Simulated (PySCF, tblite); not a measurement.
# C5H5NS: protonation, NMR shifts, part 3 of 4

tblite 0.8.0 and PySCF 2.14.0. Atoms count from 0.

## 22. Single point (C₅H₆NS+ (triplet)): PBE0-D3(BJ)/def2-TZVP

Geometry: GFN2-xTB.

Job settings and geometry (Å):

```
{"job": {"kind": "sp", "xc": "PBE0", "basis": "def2-TZVP", "d3": "d3bj", "grid": 2}, "charge": 1, "multiplicity": 3}
S      3.063647     0.208305     0.256446
C      1.364621     0.109744     0.069961
C      0.546069     1.279276    -0.009400
C     -0.789141     1.171666    -0.155307
C     -1.486645    -0.143785    -0.239194
C     -0.543335    -1.282492    -0.150346
N      0.753645    -1.099992    -0.007977
H      1.030864     2.240071     0.050475
H     -1.402623     2.057393    -0.216537
H     -2.250443    -0.221694     0.551965
H     -0.913640    -2.294182    -0.201659
H      1.352307    -1.922532     0.048143
H     -2.071932    -0.207827    -1.171040
```

What it wrote:

```text
coarse grid: 11840 points
cycle   1  E = -646.3897477423  dE =  1.509e+00  |g| = 2.813e-01  |ddm| = 2.226e+00
cycle   2  E = -646.3368724636  dE =  5.288e-02  |g| = 4.348e-01  |ddm| = 7.879e-01
cycle   3  E = -646.4386134324  dE = -1.017e-01  |g| = 5.725e-02  |ddm| = 3.728e-01
cycle   4  E = -646.4399981424  dE = -1.385e-03  |g| = 3.941e-02  |ddm| = 6.863e-02
cycle   5  E = -646.4408413292  dE = -8.432e-04  |g| = 1.325e-02  |ddm| = 3.261e-02
cycle   6  E = -646.4409948189  dE = -1.535e-04  |g| = 7.877e-03  |ddm| = 1.693e-02
cycle   7  E = -646.4410681020  dE = -7.328e-05  |g| = 5.034e-03  |ddm| = 1.519e-02
cycle   8  E = -646.4410950946  dE = -2.699e-05  |g| = 1.861e-03  |ddm| = 7.552e-03
cycle   9  E = -646.4410991452  dE = -4.051e-06  |g| = 8.939e-04  |ddm| = 3.670e-03
final grid: 111016 points
cycle  10  E = -646.4268171122  dE = -5.993e-05  |g| = 6.142e-03  |ddm| = 5.493e-02
cycle  11  E = -646.4267986268  dE =  1.849e-05  |g| = 8.282e-03  |ddm| = 1.113e-02
cycle  12  E = -646.4268341184  dE = -3.549e-05  |g| = 8.112e-04  |ddm| = 7.328e-03
cycle  13  E = -646.4268344434  dE = -3.250e-07  |g| = 3.419e-04  |ddm| = 8.594e-04
cycle  14  E = -646.4268345059  dE = -6.253e-08  |g| = 9.531e-05  |ddm| = 2.812e-04
cycle  15  E = -646.4268345205  dE = -1.456e-08  |g| = 7.023e-05  |ddm| = 2.275e-04
cycle  16  E = -646.4268345258  dE = -5.314e-09  |g| = 2.393e-05  |ddm| = 1.065e-04
converged SCF energy = -646.4268345258
```

It took 66 s on 1 thread of Arm Neoverse N1, shared host; peak memory 0.81 GiB.

## 23. Single point (C₅H₆NS+, S=C1C=CCC=[NH+]1, multiplicity 1): PBE0-D3(BJ)/def2-TZVP in 1,4-dioxane

Geometry: GFN2-xTB.

Job settings and geometry (Å):

```
{"job": {"kind": "sp", "xc": "PBE0", "basis": "def2-TZVP", "d3": "d3bj", "grid": 2, "solvent": "1,4-dioxane"}, "charge": 1, "multiplicity": 1}
S      3.011064     0.135489     0.259305
C      1.388205     0.145880     0.078780
C      0.535007     1.300063    -0.006135
C     -0.791546     1.182589    -0.154036
C     -1.461438    -0.146431    -0.239089
C     -0.531097    -1.273648    -0.145783
N      0.736904    -1.103572    -0.004062
H      1.018483     2.262236     0.054609
H     -1.423747     2.054575    -0.217003
H     -2.231967    -0.246453     0.541379
H     -0.920887    -2.285233    -0.197316
H      1.377006    -1.900639     0.060455
H     -2.043816    -0.231878    -1.170118
```

What it wrote:

```text
final grid: 111016 points
cycle   1  E = -646.5299232194  dE = -6.725e-06  |g| = 5.466e-02  |ddm| = 4.205e-01
cycle   2  E = -646.5272376426  dE =  2.686e-03  |g| = 1.098e-01  |ddm| = 1.669e-01
cycle   3  E = -646.5309166303  dE = -3.679e-03  |g| = 6.851e-03  |ddm| = 9.882e-02
cycle   4  E = -646.5309283799  dE = -1.175e-05  |g| = 2.577e-03  |ddm| = 6.846e-03
cycle   5  E = -646.5309298177  dE = -1.438e-06  |g| = 9.722e-04  |ddm| = 3.015e-03
cycle   6  E = -646.5309300165  dE = -1.989e-07  |g| = 3.615e-04  |ddm| = 8.212e-04
cycle   7  E = -646.5309300509  dE = -3.439e-08  |g| = 9.034e-05  |ddm| = 4.473e-04
cycle   8  E = -646.5309300530  dE = -2.071e-09  |g| = 2.268e-05  |ddm| = 1.019e-04
converged SCF energy = -646.5309300530
```

Wall time 29 s (1 thread of Arm Neoverse N1, shared host); peak memory 0.81 GiB.

## 24. Optimising the geometry with GFN2-xTB

This step treats C5H6NS+, `S=C1C=CC=C[NH2+]1`.

Job settings and geometry (Å):

```
{"job": {"kind": "relax", "xc": "GFN2-xTB", "basis": "xTB"}, "charge": 1, "multiplicity": 1}
S      3.021300     0.172500    -0.019600
C      1.343100     0.137200    -0.033100
C      0.518400     1.260100    -0.015700
C     -0.853100     1.144400    -0.034500
C     -1.439600    -0.165100     0.013200
C     -0.629300    -1.247600     0.001300
N      0.723000    -1.087700    -0.007000
H      0.988500     2.243700    -0.024500
H     -1.481500     1.992100    -0.022300
H     -2.515400    -0.281900     0.012400
H     -0.997600    -2.263200     0.015300
H      1.327000    -1.907200     0.010300
H      0.531600    -1.002500     1.041100
```

What it wrote:

```text
step      E/eV     max force
  0    -527.07066    4.778
  1    -527.66501    2.252
  2    -527.87979    2.365
  3    -528.04987    1.592
  4    -528.14982    0.862
  5    -528.22600    0.702
  6    -528.29967    0.720
  7    -528.35706    0.676
  8    -528.41234    0.561
  9    -528.45069    0.374
 10    -528.47259    0.395
 11    -528.49045    0.470
 12    -528.50894    0.326
 13    -528.51978    0.243
 14    -528.52517    0.164
 15    -528.52814    0.137
 16    -528.53035    0.123
 17    -528.53235    0.119
 18    -528.53348    0.085
 19    -528.53434    0.085
 20    -528.53563    0.106
 21    -528.53749    0.168
 22    -528.53934    0.150
 23    -528.54058    0.097
 24    -528.54140    0.085
 25    -528.54231    0.106
 26    -528.54353    0.149
 27    -528.54464    0.114
 28    -528.54526    0.065
 29    -528.54559    0.049
 30    -528.54591    0.061
 31    -528.54625    0.065
 32    -528.54647    0.034
 33    -528.54658    0.028
 34    -528.54665    0.024
 35    -528.54673    0.034
 36    -528.54681    0.024
 37    -528.54688    0.022
 38    -528.54695    0.025
 39    -528.54703    0.028
 40    -528.54711    0.028
 41    -528.54719    0.022
 42    -528.54728    0.030
 43    -528.54742    0.044
 44    -528.54764    0.063
 45    -528.54790    0.059
 46    -528.54810    0.033
 47    -528.54823    0.026
 48    -528.54835    0.030
 49    -528.54850    0.041
 50    -528.54869    0.037
 51    -528.54890    0.042
 52    -528.54915    0.044
 53    -528.54944    0.042
 54    -528.54976    0.046
 55    -528.55002    0.039
 56    -528.55020    0.037
 57    -528.55036    0.039
 58    -528.55051    0.044
 59    -528.55065    0.028
 60    -528.55071    0.022
 61    -528.55075    0.019
 62    -528.55080    0.021
 63    -528.55084    0.016
 64    -528.55085    0.007
```

Relaxation path: (not every step is listed)

```tsv
step	energy from step 0 (eV)	largest force (eV/Å)
0	0.0000	4.7780
1	-0.5944	2.2521
2	-0.8091	2.3653
3	-0.9792	1.5916
4	-1.0792	0.8621
5	-1.1553	0.7018
6	-1.2290	0.7197
7	-1.2864	0.6763
8	-1.3417	0.5610
13	-1.4491	0.2430
18	-1.4628	0.0851
23	-1.4699	0.0965
28	-1.4746	0.0650
33	-1.4759	0.0282
38	-1.4763	0.0249
43	-1.4768	0.0442
48	-1.4777	0.0295
53	-1.4788	0.0422
58	-1.4799	0.0439
59	-1.4800	0.0278
60	-1.4801	0.0222
61	-1.4801	0.0191
62	-1.4801	0.0207
63	-1.4802	0.0162
64	-1.4802	0.0067
```

Distances of close pairs at the start and the end, largest changes first:

```tsv
bond	before (Å)	after (Å)	change (Å)
C1–N6	1.373	1.516	+0.143
C5–N6	1.362	1.461	+0.099
S0–C1	1.679	1.622	-0.057
N6–H12	1.069	1.034	-0.035
C1–C2	1.393	1.418	+0.025
C3–H8	1.055	1.078	+0.023
C2–C3	1.376	1.355	-0.021
C4–C5	1.352	1.333	-0.019
```

The final coordinates are the input of the step that follows.

## 25. Infrared spectrum with GFN2-xTB

Job settings and geometry (Å):

```
{"job": {"kind": "ir", "xc": "GFN2-xTB", "basis": "xTB"}, "charge": 1, "multiplicity": 1}
S      2.997709     0.259891     0.061799
C      1.376910     0.217268     0.092151
C      0.484204     1.312769    -0.027683
C     -0.861384     1.165196    -0.088213
C     -1.461993    -0.140617    -0.037759
C     -0.717518    -1.235323     0.120343
N      0.733599    -1.144117     0.265711
H      0.945157     2.286579    -0.097091
H     -1.502808     2.025313    -0.194386
H     -2.532425    -0.229853    -0.136234
H     -1.113312    -2.237950     0.162793
H      1.195024    -1.796015    -0.389603
H      0.993266    -1.488413     1.205148
```

What it wrote:

```text
mode    cm-1     km/mol
  1      29.3     18.18
  2     214.3      6.49
  3     290.5      8.59
  4     396.7      1.33
  5     407.7      0.48
  6     514.2     21.71
  7     536.9      3.72
  8     672.1     27.92
  9     726.0     80.73
 10     807.9      1.21
 11     851.1     15.36
 12     857.9      8.15
 13     916.5      0.43
 14     927.3      0.24
 15     947.5     10.76
 16     986.4     39.93
 17    1052.4     11.20
 18    1078.9      0.41
 19    1160.2      5.71
 20    1177.2      4.72
 21    1189.5     12.30
 22    1256.3     64.89
 23    1291.0      8.68
 24    1376.4     57.54
 25    1401.3     90.75
 26    1533.1     56.61
 27    1641.7     16.42
 28    3097.1      7.98
 29    3100.2      5.44
 30    3112.3      6.72
 31    3118.5     23.68
 32    3121.4     88.02
 33    3153.9     70.91
ZPE 256.860  H(298)-E 276.362  G(298)-E 175.854 kJ/mol  S 337.10 J/(mol K)
```

Which atoms move in the most intense modes:

```tsv
cm⁻¹	km/mol	atoms
726	80.7	H10 40 %, H8 14 %, H9 11 %
986	39.9	C2 27 %, C1 25 %, C5 13 %
1256	64.9	H11 24 %, H12 19 %, H8 16 %, N6 12 %
1376	57.5	C1 23 %, C2 22 %, C3 15 %, H7 11 %
1401	90.8	H11 47 %, H12 46 %
1533	56.6	C3 44 %, C2 37 %
3121	88.0	H12 63 %, H11 28 %
3154	70.9	H11 65 %, H12 30 %
```

## 26. Single point (C5H6NS+, S=C1C=CC=C[NH2+]1, multiplicity 1): PBE0-D3(BJ)/def2-TZVP

Geometry: GFN2-xTB.

The job, as its differences from that of step 25:

```diff
@@ -1,2 +1,2 @@
-{"job": {"kind": "ir", "xc": "GFN2-xTB", "basis": "xTB"}, "charge": 1, "multiplicity": 1}
+{"job": {"kind": "sp", "xc": "PBE0", "basis": "def2-TZVP", "d3": "d3bj", "grid": 2}, "charge": 1, "multiplicity": 1}
 S      2.997709     0.259891     0.061799
```

What it wrote:

```text
coarse grid: 11840 points
cycle   1  E = -646.3608596123  dE =  1.549e+00  |g| = 5.619e-01  |ddm| = 3.055e+00
cycle   2  E = -646.0248137870  dE =  3.360e-01  |g| = 1.269e+00  |ddm| = 3.658e+00
cycle   3  E = -646.4608071679  dE = -4.360e-01  |g| = 1.328e-01  |ddm| = 2.249e+00
cycle   4  E = -646.4612141509  dE = -4.070e-04  |g| = 1.233e-01  |ddm| = 2.426e-01
cycle   5  E = -646.4657980641  dE = -4.584e-03  |g| = 2.384e-02  |ddm| = 1.766e-01
cycle   6  E = -646.4659324949  dE = -1.344e-04  |g| = 6.959e-03  |ddm| = 2.146e-02
cycle   7  E = -646.4659442644  dE = -1.177e-05  |g| = 2.525e-03  |ddm| = 6.716e-03
cycle   8  E = -646.4659457321  dE = -1.468e-06  |g| = 8.724e-04  |ddm| = 5.733e-03
final grid: 111016 points
cycle   9  E = -646.4512718619  dE = -5.139e-05  |g| = 1.232e-02  |ddm| = 9.757e-02
cycle  10  E = -646.4511231303  dE =  1.487e-04  |g| = 2.514e-02  |ddm| = 4.098e-02
cycle  11  E = -646.4513091658  dE = -1.860e-04  |g| = 2.343e-03  |ddm| = 3.511e-02
cycle  12  E = -646.4513107113  dE = -1.545e-06  |g| = 5.725e-04  |ddm| = 3.374e-03
cycle  13  E = -646.4513107847  dE = -7.346e-08  |g| = 1.621e-04  |ddm| = 5.256e-04
cycle  14  E = -646.4513107906  dE = -5.874e-09  |g| = 7.356e-05  |ddm| = 2.142e-04
converged SCF energy = -646.4513107906
```

Wall time 31 s (1 thread of Arm Neoverse N1, shared host); peak memory 0.81 GiB.

## 27. Relaxing the molecule with GFN2-xTB

This step treats C₅H₆NS+ (triplet).

Job settings and geometry (Å):

```
{"job": {"kind": "relax", "xc": "GFN2-xTB", "basis": "xTB"}, "charge": 1, "multiplicity": 3}
S      3.014000     0.253800     0.056500
C      1.366200     0.225900     0.069100
C      0.501700     1.305200    -0.024500
C     -0.863900     1.179800    -0.108800
C     -1.465200    -0.144500    -0.026400
C     -0.728500    -1.237000     0.111600
N      0.734000    -1.138300     0.254700
H      0.956600     2.295600    -0.092100
H     -1.493800     2.018500    -0.195600
H     -2.541800    -0.232500    -0.130900
H     -1.120200    -2.241900     0.155900
H      1.186600    -1.802700    -0.389700
H      0.982100    -1.486100     1.221700
```

What it wrote:

```text
step      E/eV     max force
  0    -526.91473    2.475
  1    -527.06524    0.780
  2    -527.07913    0.320
  3    -527.08413    0.210
  4    -527.08775    0.212
  5    -527.09054    0.125
  6    -527.09168    0.074
  7    -527.09243    0.081
  8    -527.09299    0.086
  9    -527.09344    0.066
 10    -527.09373    0.039
 11    -527.09397    0.046
 12    -527.09424    0.046
 13    -527.09453    0.042
 14    -527.09476    0.036
 15    -527.09488    0.031
 16    -527.09497    0.031
 17    -527.09508    0.034
 18    -527.09519    0.029
 19    -527.09526    0.020
 20    -527.09530    0.017
 21    -527.09535    0.022
 22    -527.09542    0.028
 23    -527.09550    0.028
 24    -527.09557    0.017
 25    -527.09561    0.014
 26    -527.09566    0.018
 27    -527.09571    0.024
 28    -527.09575    0.019
 29    -527.09578    0.012
 30    -527.09580    0.013
 31    -527.09583    0.015
 32    -527.09586    0.018
 33    -527.09589    0.015
 34    -527.09592    0.014
 35    -527.09596    0.016
 36    -527.09602    0.023
 37    -527.09608    0.027
 38    -527.09615    0.029
 39    -527.09623    0.030
 40    -527.09635    0.039
 41    -527.09653    0.044
 42    -527.09672    0.036
 43    -527.09683    0.025
 44    -527.09689    0.023
 45    -527.09694    0.021
 46    -527.09700    0.020
 47    -527.09705    0.017
 48    -527.09711    0.021
 49    -527.09716    0.023
 50    -527.09723    0.019
 51    -527.09728    0.016
 52    -527.09729    0.006
```

Along the way: (not every step is listed)

```tsv
step	energy from step 0 (eV)	largest force (eV/Å)
0	0.0000	2.4746
1	-0.1505	0.7804
2	-0.1644	0.3197
3	-0.1694	0.2095
4	-0.1730	0.2124
5	-0.1758	0.1254
6	-0.1770	0.0737
7	-0.1777	0.0809
8	-0.1783	0.0859
11	-0.1792	0.0465
14	-0.1800	0.0356
17	-0.1804	0.0335
20	-0.1806	0.0173
23	-0.1808	0.0285
26	-0.1809	0.0178
29	-0.1811	0.0118
32	-0.1811	0.0184
35	-0.1812	0.0156
38	-0.1814	0.0295
41	-0.1818	0.0445
44	-0.1822	0.0230
47	-0.1823	0.0168
48	-0.1824	0.0210
49	-0.1824	0.0232
50	-0.1825	0.0193
51	-0.1825	0.0164
52	-0.1826	0.0065
```

Distances of close pairs at the start and the end, largest changes first:

```tsv
bond	before (Å)	after (Å)	change (Å)
S0–C1	1.648	1.722	+0.074
C3–C4	1.457	1.403	-0.054
C1–N6	1.515	1.483	-0.032
C4–C5	1.325	1.355	+0.030
C2–C3	1.374	1.403	+0.029
C3–H8	1.052	1.076	+0.023
N6–H12	1.057	1.036	-0.021
C1–C2	1.386	1.368	-0.018
```

The final coordinates are the input of the step that follows.

## 28. Harmonic vibrations with GFN2-xTB

Job settings and geometry (Å):

```
{"job": {"kind": "ir", "xc": "GFN2-xTB", "basis": "xTB"}, "charge": 1, "multiplicity": 3}
S      3.039656     0.271115     0.216786
C      1.321290     0.210757     0.118524
C      0.500361     1.291363    -0.054393
C     -0.895015     1.164155    -0.128328
C     -1.471923    -0.110509    -0.021544
C     -0.717949    -1.223421     0.149708
N      0.745783    -1.151457     0.233885
H      0.957729     2.265406    -0.135454
H     -1.508509     2.037103    -0.264586
H     -2.543567    -0.220745    -0.075088
H     -1.119526    -2.218546     0.235432
H      1.161431    -1.750068    -0.502095
H      1.057892    -1.569452     1.128673
```

What it wrote:

```text
mode    cm-1     km/mol
  1      61.4     13.62
  2     209.5      3.92
  3     247.4      6.66
  4     381.6      3.41
  5     386.6      0.33
  6     485.2     14.24
  7     528.0      0.92
  8     654.0     73.87
  9     681.2      0.21
 10     756.1      5.78
 11     843.5     13.11
 12     875.2      9.59
 13     889.3      1.02
 14     917.2      0.37
 15     948.4      9.10
 16     965.3      2.26
 17    1061.3      4.59
 18    1099.0      0.57
 19    1139.3      9.18
 20    1166.9      0.14
 21    1206.8     16.52
 22    1245.1     39.78
 23    1299.8     20.25
 24    1377.5      6.54
 25    1435.4     74.69
 26    1456.0     12.74
 27    1530.3      2.41
 28    3046.6     55.31
 29    3095.8     33.43
 30    3103.3      9.55
 31    3108.5      6.11
 32    3123.5     16.61
 33    3138.9     16.07
ZPE 253.991  H(298)-E 273.787  G(298)-E 170.411 kJ/mol  S 346.72 J/(mol K)
```

The strongest bands and the atoms that carry them (share of the mass-weighted mode):

```tsv
cm⁻¹	km/mol	atoms
654	73.9	H10 58 %, H8 17 %, C5 10 %
1207	16.5	H7 35 %, H9 17 %, C1 11 %
1245	39.8	H12 20 %, H11 20 %, H7 19 %, N6 11 %
1300	20.2	H10 23 %, H9 17 %, C5 11 %
1435	74.7	H12 43 %, H11 43 %
3047	55.3	H11 46 %, H12 46 %
3096	33.4	H12 48 %, H11 48 %
3124	16.6	H10 82 %
```

## 29. Single point (C5H6NS+ (triplet)): PBE0-D3(BJ)/def2-TZVP

Geometry: GFN2-xTB.

The job, as its differences from that of step 28:

```diff
@@ -1,2 +1,2 @@
-{"job": {"kind": "ir", "xc": "GFN2-xTB", "basis": "xTB"}, "charge": 1, "multiplicity": 3}
+{"job": {"kind": "sp", "xc": "PBE0", "basis": "def2-TZVP", "d3": "d3bj", "grid": 2}, "charge": 1, "multiplicity": 3}
 S      3.039656     0.271115     0.216786
```

What it wrote:

```text
coarse grid: 11840 points
cycle   1  E = -646.3247872866  dE =  1.507e+00  |g| = 3.526e-01  |ddm| = 2.170e+00
cycle   2  E = -646.1943872250  dE =  1.304e-01  |g| = 6.454e-01  |ddm| = 2.265e+00
cycle   3  E = -646.4126604542  dE = -2.183e-01  |g| = 5.118e-02  |ddm| = 1.151e+00
cycle   4  E = -646.4142613637  dE = -1.601e-03  |g| = 4.898e-02  |ddm| = 2.105e-01
cycle   5  E = -646.4157696824  dE = -1.508e-03  |g| = 1.715e-02  |ddm| = 5.068e-02
cycle   6  E = -646.4161438418  dE = -3.742e-04  |g| = 8.437e-03  |ddm| = 3.287e-02
cycle   7  E = -646.4162614572  dE = -1.176e-04  |g| = 4.945e-03  |ddm| = 1.781e-02
cycle   8  E = -646.4162988533  dE = -3.740e-05  |g| = 2.163e-03  |ddm| = 1.403e-02
cycle   9  E = -646.4163057145  dE = -6.861e-06  |g| = 9.167e-04  |ddm| = 4.223e-03
final grid: 111016 points
cycle  10  E = -646.4017394332  dE = -7.018e-05  |g| = 6.360e-03  |ddm| = 6.759e-02
cycle  11  E = -646.4017206408  dE =  1.879e-05  |g| = 8.514e-03  |ddm| = 1.574e-02
cycle  12  E = -646.4017597231  dE = -3.908e-05  |g| = 9.079e-04  |ddm| = 1.180e-02
cycle  13  E = -646.4017605036  dE = -7.806e-07  |g| = 5.364e-04  |ddm| = 1.323e-03
cycle  14  E = -646.4017608575  dE = -3.539e-07  |g| = 3.147e-04  |ddm| = 7.815e-04
cycle  15  E = -646.4017612778  dE = -4.203e-07  |g| = 1.945e-04  |ddm| = 1.292e-03
cycle  16  E = -646.4017614000  dE = -1.221e-07  |g| = 1.053e-04  |ddm| = 8.087e-04
cycle  17  E = -646.4017614288  dE = -2.881e-08  |g| = 3.941e-05  |ddm| = 4.562e-04
cycle  18  E = -646.4017614323  dE = -3.472e-09  |g| = 2.398e-05  |ddm| = 1.224e-04
converged SCF energy = -646.4017614323
```

Wall time 73 s (1 thread of Arm Neoverse N1, shared host); peak memory 0.83 GiB.

## 30. Single point (C₅H₆NS+, S=C1C=CC=C[NH2+]1, multiplicity 1): PBE0-D3(BJ)/def2-TZVP in 1,4-dioxane

Geometry: GFN2-xTB.

Job settings and geometry (Å):

```
{"job": {"kind": "sp", "xc": "PBE0", "basis": "def2-TZVP", "d3": "d3bj", "grid": 2, "solvent": "1,4-dioxane"}, "charge": 1, "multiplicity": 1}
S      2.997709     0.259891     0.061799
C      1.376910     0.217268     0.092151
C      0.484204     1.312769    -0.027683
C     -0.861384     1.165196    -0.088213
C     -1.461993    -0.140617    -0.037759
C     -0.717518    -1.235323     0.120343
N      0.733599    -1.144117     0.265711
H      0.945157     2.286579    -0.097091
H     -1.502808     2.025313    -0.194386
H     -2.532425    -0.229853    -0.136234
H     -1.113312    -2.237950     0.162793
H      1.195024    -1.796015    -0.389603
H      0.993266    -1.488413     1.205148
```

What it wrote:

```text
final grid: 111016 points
cycle   1  E = -646.5046146267  dE = -3.542e-05  |g| = 5.488e-02  |ddm| = 5.890e-01
cycle   2  E = -646.5019813595  dE =  2.633e-03  |g| = 1.121e-01  |ddm| = 1.873e-01
cycle   3  E = -646.5055319227  dE = -3.551e-03  |g| = 6.459e-03  |ddm| = 1.216e-01
cycle   4  E = -646.5055411259  dE = -9.203e-06  |g| = 3.140e-03  |ddm| = 9.580e-03
cycle   5  E = -646.5055436252  dE = -2.499e-06  |g| = 6.327e-04  |ddm| = 3.156e-03
cycle   6  E = -646.5055437227  dE = -9.748e-08  |g| = 2.298e-04  |ddm| = 8.487e-04
cycle   7  E = -646.5055437349  dE = -1.215e-08  |g| = 7.957e-05  |ddm| = 2.827e-04
cycle   8  E = -646.5055437364  dE = -1.530e-09  |g| = 2.286e-05  |ddm| = 8.274e-05
converged SCF energy = -646.5055437364
```

Run time: 29 s. Hardware: 1 thread of Arm Neoverse N1, shared host; peak memory 0.83 GiB.

(Part 3 of 4 ends here.)
